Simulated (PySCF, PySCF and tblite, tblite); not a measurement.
**C7H11+: a path driven as a shift of bonds, and NMR exchange**

Aim: the barrier and rate of a shift of bonds in C7H11+ (`C[C+]1C[C@@H]2C[C@@H]2C1`), and what it does to NMR lines.

Computed with tblite 0.8.0 (tight binding) and PySCF 2.14.0 (DFT, with response routines of our own); each step states its level. Atoms count from 0 throughout.

## 1. The molecule as given

18 atoms, charge 1, multiplicity 1; geometry from: force field or distance geometry start.

Bonds of the start (Å): C0–C1 1.49, C0–H7 1.09, C0–H8 1.09, C0–H9 1.08, C1–C2 1.48, C1–C6 1.50, C2–C3 1.51, C2–H10 1.10, C2–H11 1.09, C3–C4 1.51, C3–C5 1.51, C3–H12 1.08, C4–C5 1.50, C4–H13 1.09, C4–H14 1.09, C5–C6 1.51, C5–H15 1.08, C6–H16 1.10, C6–H17 1.09.

## 2. GFN2-xTB relaxation, start minimum

The job: settings as JSON, then the geometry in Å.

```
{"job": {"xc": "GFN2-xTB", "basis": "xTB", "kind": "relax"}, "charge": 1, "multiplicity": 1}
C      2.380300     0.261300     0.078500
C      0.956500    -0.168800     0.000100
C      0.154900    -0.148500    -1.247000
C     -1.284500    -0.325100    -0.821300
C     -2.003800     0.711500     0.008400
C     -1.327300    -0.447000     0.680300
C      0.082900    -0.329400     1.212800
H      2.877700    -0.174600     0.950000
H      2.435700     1.349800     0.164900
H      2.912700    -0.046400    -0.812900
H      0.259400     0.806300    -1.777400
H      0.448700    -0.962300    -1.912500
H     -1.859400    -1.019300    -1.408900
H     -1.555600     1.698200     0.084600
H     -3.089600     0.726400    -0.024600
H     -1.923100    -1.214700     1.160500
H      0.358800    -1.235600     1.767700
H      0.166900     0.524200     1.885100
```

The run is started by

```sh
OMP_NUM_THREADS=1 python ens_run.py task.json out
```

The driver reads the study from task.json and runs its stages one after another.

Log:

```text
step      E/eV     max force
  0    -547.22095    1.522
  1    -547.32323    0.951
  2    -547.38337    0.488
  3    -547.41519    0.514
  4    -547.43559    0.296
  5    -547.44602    0.247
  6    -547.45859    0.251
  7    -547.46659    0.208
  8    -547.47180    0.211
  9    -547.47560    0.196
 10    -547.47867    0.143
 11    -547.48074    0.093
 12    -547.48206    0.086
 13    -547.48331    0.084
 14    -547.48484    0.094
 15    -547.48629    0.080
 16    -547.48724    0.056
 17    -547.48782    0.052
 18    -547.48831    0.049
 19    -547.48883    0.053
 20    -547.48931    0.051
 21    -547.48970    0.058
 22    -547.49003    0.057
 23    -547.49034    0.045
 24    -547.49065    0.042
 25    -547.49099    0.047
 26    -547.49145    0.058
 27    -547.49217    0.079
 28    -547.49333    0.096
 29    -547.49492    0.122
 30    -547.49665    0.127
 31    -547.49827    0.104
 32    -547.49969    0.115
 33    -547.50101    0.107
 34    -547.50220    0.079
 35    -547.50301    0.062
 36    -547.50352    0.045
 37    -547.50388    0.044
 38    -547.50417    0.037
 39    -547.50438    0.032
 40    -547.50451    0.027
 41    -547.50458    0.020
 42    -547.50461    0.010
 43    -547.50462    0.005
 44    -547.50463    0.004
 45    -547.50463    0.004
 46    -547.50463    0.003
 47    -547.50463    0.004
 48    -547.50464    0.003
```

The energy fell by 0.284 eV, and the atoms moved 0.16 Å (root mean square).

## 3. Relaxed scan, to the middle

The job: settings as JSON, then the geometry in Å.

```
{"job": {"xc": "GFN2-xTB", "basis": "xTB", "coordinate": [["d", [15, 5], 1], ["d", [15, 1], -1]], "kind": "drive"}, "charge": 1, "multiplicity": 1}
C      2.279189     0.346234     0.082830
C      0.895110    -0.073235     0.016687
C      0.136748    -0.208594    -1.219560
C     -1.312532    -0.373869    -0.822264
C     -1.879348     0.736357     0.007037
C     -1.350882    -0.487275     0.688877
C      0.075874    -0.388620     1.179083
H      2.788691    -0.026907     0.970736
H      2.300550     1.441128     0.164826
H      2.833660     0.106668    -0.824039
H      0.315504     0.617439    -1.917384
H      0.513231    -1.090115    -1.760095
H     -1.955884    -0.952995    -1.463577
H     -1.321199     1.657113     0.090268
H     -2.947904     0.875507    -0.009675
H     -2.023616    -1.152978     1.203485
H      0.427836    -1.342457     1.600259
H      0.216214     0.322917     2.000849
```

Log:

```text
point  coordinate     E/eV
  0     -2.154     -547.45290
  1     -2.030     -547.29779
  2     -1.874     -547.05737
  3     -1.631     -547.39379
  4     -1.495     -547.43292
  5     -1.361     -547.43120
  6     -1.233     -547.37944
  7     -1.109     -547.27013
  8     -0.986     -547.09694
  9     -0.863     -546.85749
 10     -0.735     -546.54744
 11     -0.607     -546.17493
 12     -0.471     -545.72896
 13     -0.324     -545.21922
 14     -0.136     -544.61625
```

The highest point is number 14, 65.4 kcal/mol above the first.

## 4. Relaxed scan, from the middle, back

The job: settings as JSON, then the geometry in Å.

```
{"job": {"xc": "GFN2-xTB", "basis": "xTB", "coordinate": [["d", [15, 5], 1], ["d", [15, 1], -1]], "kind": "drive"}, "charge": 1, "multiplicity": 1}
C      1.815665    -0.817374     0.081621
C      0.553467     0.010366     0.097669
C      0.155706     0.739006    -1.176630
C     -0.983530    -0.168407    -0.997172
C     -2.034601     0.049562    -0.006444
C     -0.963407    -0.294562     0.992964
C      0.048734     0.730332     1.316261
H      1.957765    -1.386237     0.999537
H      2.663323    -0.139979    -0.027832
H      1.834087    -1.506499    -0.761004
H     -0.036268     1.802545    -1.086437
H      0.780245     0.513292    -2.033054
H     -0.956007    -1.125088    -1.503999
H     -2.389974     1.069366     0.118790
H     -2.854307    -0.660387    -0.049446
H     -0.093889    -1.111094     0.604424
H      0.609764     0.523044     2.221539
H     -0.212505     1.778070     1.234487
```

Log:

```text
point  coordinate     E/eV
  0     -0.448     -545.65120
  1     -0.574     -546.07278
  2     -0.695     -546.43721
  3     -0.812     -546.74343
  4     -0.927     -546.99032
  5     -1.042     -547.18480
  6     -1.157     -547.32021
  7     -1.273     -547.40198
```

## 5. Relaxed scan, from the middle, on

job is that of step 4.

Log:

```text
point  coordinate     E/eV
  0     -0.114     -544.55750
  1      0.109     -544.16676
  2      0.295     -543.99452
  3      0.478     -543.98957
  4      0.638     -543.99562
  5      0.797     -544.02045
  6      0.948     -544.04346
  7      1.101     -544.06261
  8      1.256     -544.07993
```

The highest point is number 3, 13.1 kcal/mol above the first.

## 6. Nudged elastic band, leg 1

The job: settings as JSON, then the geometry in Å.

```
{"job": {"xc": "GFN2-xTB", "basis": "xTB", "kind": "neb"}, "charge": 1, "multiplicity": 1}
C      1.842457    -0.740178    -0.001269
C      0.711434     0.219223     0.018055
C      0.159333     0.779726    -1.234187
C     -0.832531    -0.280950    -0.859863
C     -1.998290     0.084802    -0.019503
C     -0.852497    -0.340052     0.820653
C      0.129074     0.690724     1.292883
H      1.843094    -1.398114     0.864885
H      2.764235    -0.154917     0.029575
H      1.863578    -1.337840    -0.909737
H     -0.204179     1.800961    -1.205812
H      0.732340     0.574962    -2.129830
H     -0.797865    -1.233789    -1.365086
H     -2.293563     1.125380     0.013006
H     -2.833614    -0.600957    -0.053263
H     -0.829009    -1.326300     1.257764
H      0.680673     0.422378     2.185166
H     -0.234330     1.711711     1.327927
```

Log:

```text
image   E - E0 / eV
  0       0.0000
  1       1.0346
  2      10.4767
  3       1.0100
  4       0.5152
  5       0.4450
  6       0.4341
```

The run did not converge, so its numbers are no properties of the molecule.

## 7. Saddle search, leg 1

The job: settings as JSON, then the geometry in Å.

```
{"job": {"xc": "GFN2-xTB", "basis": "xTB", "kind": "saddle"}, "charge": 1, "multiplicity": 1}
C      2.065898    -0.596734     0.282683
C      0.592083    -0.251876     0.163588
C      0.115190     0.268901    -1.204403
C     -1.357413     0.207383    -1.196378
C     -2.014876     0.019775     0.067824
C     -1.038197    -0.334988     1.129657
C      0.050450     0.605781     1.328132
H      2.278629    -1.106855     1.218153
H      2.653361     0.318664     0.245001
H      2.371250    -1.246548    -0.534306
H      0.470129     1.286668    -1.415445
H      0.519484    -0.352784    -2.012076
H     -1.887116     0.033005    -2.122822
H     -2.502084     0.931441     0.440223
H     -2.853252    -0.682756    -0.042602
H      0.030152    -1.238834     0.307276
H      0.621285     0.486345     2.243690
H     -0.114972     1.653411     1.101805
```

Log:

```text
step      E/eV     max force
  0    -543.98957   0.0392
  1    -543.98949   0.0127
  2    -543.98949   0.0014
lowest wavenumbers (cm-1): -293.7 143.5 219.1 262.2 302.8 395.3
```

Point group C1; 1 imaginary mode, 294i cm⁻¹, carried by C5, C1, H15, C0. It was not shown to link both ends.

## 8. DFT refinement, start: PBE0-D3(BJ)/def2-SVP

The job: settings as JSON, then the geometry in Å.

```
{"job": {"xc": "PBE0", "basis": "def2-SVP", "kind": "refine"}, "charge": 1, "multiplicity": 1}
C      1.842457    -0.740178    -0.001269
C      0.711434     0.219223     0.018055
C      0.159333     0.779726    -1.234187
C     -0.832531    -0.280950    -0.859863
C     -1.998290     0.084802    -0.019503
C     -0.852497    -0.340052     0.820653
C      0.129074     0.690724     1.292883
H      1.843094    -1.398114     0.864885
H      2.764235    -0.154917     0.029575
H      1.863578    -1.337840    -0.909737
H     -0.204179     1.800961    -1.205812
H      0.732340     0.574962    -2.129830
H     -0.797865    -1.233789    -1.365086
H     -2.293563     1.125380     0.013006
H     -2.833614    -0.600957    -0.053263
H     -0.829009    -1.326300     1.257764
H      0.680673     0.422378     2.185166
H     -0.234330     1.711711     1.327927
```

Log:

```text
step      E/eV     max force
  0     -7416.27943   0.7092
  1     -7416.33652   0.2168
  2     -7416.33830   0.0252
  3     -7416.33835   0.0037
```

Wall time 54 s (1 thread of Arm Neoverse V2, shared host); peak memory 0.62 GiB.

Gain 0.059 eV; displacement 0.03 Å root mean square.

DFT refinement, saddle of leg 1: PBE0-D3(BJ)/def2-SVP:

The job: settings as JSON, then the geometry in Å.

```
{"job": {"xc": "PBE0", "basis": "def2-SVP", "kind": "refine"}, "charge": 1, "multiplicity": 1}
C      2.067699    -0.592900     0.282523
C      0.589917    -0.261668     0.164422
C      0.114486     0.266394    -1.201370
C     -1.357896     0.206016    -1.197022
C     -2.018693     0.022558     0.066136
C     -1.047881    -0.330948     1.132352
C      0.047675     0.598566     1.330410
H      2.289052    -1.079034     1.228630
H      2.650105     0.324031     0.219358
H      2.372517    -1.259419    -0.521210
H      0.467651     1.286199    -1.405641
H      0.521480    -0.347525    -2.013179
H     -1.888407     0.038120    -2.124373
H     -2.501913     0.937753     0.435522
H     -2.860077    -0.676968    -0.043096
H      0.039474    -1.252044     0.300072
H      0.618673     0.472743     2.245067
H     -0.103861     1.648127     1.101399
```

Log:

```text
step      E/eV     max force
  0     -7412.12602   1.1149
  1     -7412.21480   0.3104
  2     -7412.21069   0.2126
  3     -7412.21942   0.0563
  4     -7412.21983   0.0458
  5     -7412.21851   0.1008
  6     -7412.21999   0.0170
  7     -7412.22001   0.0177
  8     -7412.22000   0.0217
  9     -7412.22002   0.0041
```

Run time: 2.4 min. Hardware: 1 thread of Arm Neoverse V2, shared host; peak memory 0.63 GiB.


## 9. DFT refinement, end: PBE0-D3(BJ)/def2-SVP

The job: settings as JSON, then the geometry in Å.

```
{"job": {"xc": "PBE0", "basis": "def2-SVP", "kind": "refine"}, "charge": 1, "multiplicity": 1}
C      2.072550     0.273506     0.123058
C      0.910991    -0.717004     0.158703
C      0.237754    -0.770582    -1.224997
C     -0.977133    -0.013559    -1.123716
C     -2.344756     1.073862     0.576440
C     -1.268061     0.329337     0.207409
C     -0.214275    -0.252955     1.105891
H      2.547457     0.323241     1.099187
H      1.724855     1.268019    -0.147959
H      2.827330    -0.039973    -0.593898
H      0.876013    -0.448577    -2.058731
H     -0.020349    -1.803414    -1.512252
H     -1.586965     0.271272    -1.969264
H     -2.522085     1.331452     1.609384
H     -3.056226     1.436290    -0.149347
H      1.295815    -1.694019     0.452795
H     -0.636862    -1.092702     1.661147
H      0.143055     0.470338     1.837158
```

Log:

```text
step      E/eV     max force
  0     -7416.02633   0.6398
  1     -7416.09890   0.1515
  2     -7416.10510   0.2200
  3     -7416.10692   0.1629
  4     -7416.10862   0.0539
  5     -7416.10875   0.1509
  6     -7416.10945   0.0266
  7     -7416.10953   0.0092
```

Run time: 1.7 min. Hardware: 1 thread of Arm Neoverse V2, shared host; peak memory 0.63 GiB.

Relaxing gained 0.083 eV and moved the atoms by 0.14 Å on average (rms).

## 10. Shieldings, start: PBE0/pcSseg-1

The job: settings as JSON, then the geometry in Å.

```
{"job": {"kind": "nmr", "xc": "PBE0", "basis": "pcSseg-1", "pop": false}, "charge": 1, "multiplicity": 1}
C      1.823148    -0.754107    -0.002467
C      0.700287     0.227207     0.018275
C      0.159508     0.798721    -1.238331
C     -0.842098    -0.253089    -0.890879
C     -1.994136     0.073344    -0.019834
C     -0.863364    -0.314284     0.854011
C      0.128742     0.709660     1.298421
H      1.814120    -1.418138     0.872466
H      2.758732    -0.170859     0.029517
H      1.836118    -1.355055    -0.921821
H     -0.194096     1.834699    -1.211511
H      0.753328     0.568944    -2.127130
H     -0.771041    -1.238024    -1.358504
H     -2.328448     1.114805     0.012626
H     -2.803814    -0.660303    -0.055435
H     -0.802891    -1.329577     1.253123
H      0.701145     0.417528     2.182969
H     -0.224900     1.745295     1.335870
```

Log:

```text
coarse grid: 14424 points
cycle   1  E = -272.6080220173  dE =  1.353e+00  |g| = 3.679e-01  |ddm| = 3.696e+00
cycle   2  E = -272.6030692496  dE =  4.953e-03  |g| = 4.113e-01  |ddm| = 7.954e-01
cycle   3  E = -272.6401627001  dE = -3.709e-02  |g| = 4.194e-02  |ddm| = 3.616e-01
cycle   4  E = -272.6404791100  dE = -3.164e-04  |g| = 2.242e-02  |ddm| = 5.643e-02
cycle   5  E = -272.6406040988  dE = -1.250e-04  |g| = 4.867e-03  |ddm| = 2.318e-02
cycle   6  E = -272.6406090631  dE = -4.964e-06  |g| = 1.996e-03  |ddm| = 6.170e-03
final grid: 137552 points
cycle   7  E = -272.6838596736  dE = -6.318e-05  |g| = 7.848e-03  |ddm| = 4.658e-02
cycle   8  E = -272.6838537974  dE =  5.876e-06  |g| = 9.307e-03  |ddm| = 1.507e-02
cycle   9  E = -272.6838757286  dE = -2.193e-05  |g| = 1.256e-03  |ddm| = 8.975e-03
cycle  10  E = -272.6838760846  dE = -3.560e-07  |g| = 3.012e-04  |ddm| = 1.346e-03
cycle  11  E = -272.6838761052  dE = -2.060e-08  |g| = 8.698e-05  |ddm| = 3.616e-04
cycle  12  E = -272.6838761067  dE = -1.559e-09  |g| = 2.954e-05  |ddm| = 1.008e-04
cycle  13  E = -272.6838761069  dE = -2.073e-10  |g| = 2.846e-06  |ddm| = 2.609e-05
converged SCF energy = -272.6838761069

GIAO shielding tensors (ppm)
atom      isotropic    diamagn.    paramagn.     s11        s22        s33       span
  0 C      159.658     245.761     -86.102    135.671    152.998    190.306     54.635
  1 C      141.945     262.964    -121.019     55.268    154.773    215.793    160.525
  2 C      161.153     249.828     -88.675    138.541    153.875    191.042     52.501
  3 C      178.505     257.809     -79.304    122.125    167.094    246.295    124.170
  4 C      164.517     253.077     -88.559    142.480    155.132    195.940     53.461
  5 C      178.485     257.820     -79.335    122.094    167.090    246.270    124.176
  6 C      161.152     249.834     -88.681    138.539    153.882    191.035     52.496
  7 H       29.770      29.300       0.470     24.075     27.590     37.647     13.572
  8 H       28.284      27.003       1.280     23.892     24.395     36.564     12.671
  9 H       29.770      29.301       0.469     24.074     27.590     37.647     13.573
 10 H       30.596      29.757       0.839     24.001     25.913     41.872     17.871
 11 H       28.188      30.201      -2.012     23.388     24.774     36.402     13.014
 12 H       30.397      32.472      -2.075     22.288     25.011     43.892     21.603
 13 H       30.793      29.463       1.330     23.908     25.961     42.510     18.602
 14 H       27.925      28.646      -0.721     23.075     23.141     37.559     14.484
 15 H       30.397      32.471      -2.074     22.288     25.012     43.890     21.602
 16 H       28.189      30.199      -2.010     23.388     24.775     36.402     13.014
 17 H       30.595      29.754       0.841     24.001     25.912     41.871     17.869
```

Wall time 18 s (1 thread of Arm Neoverse V2, shared host); peak memory 0.81 GiB.

This run: HOMO -13.53 eV, LUMO -4.50 eV.

(Part 1 of 3 ends here.)
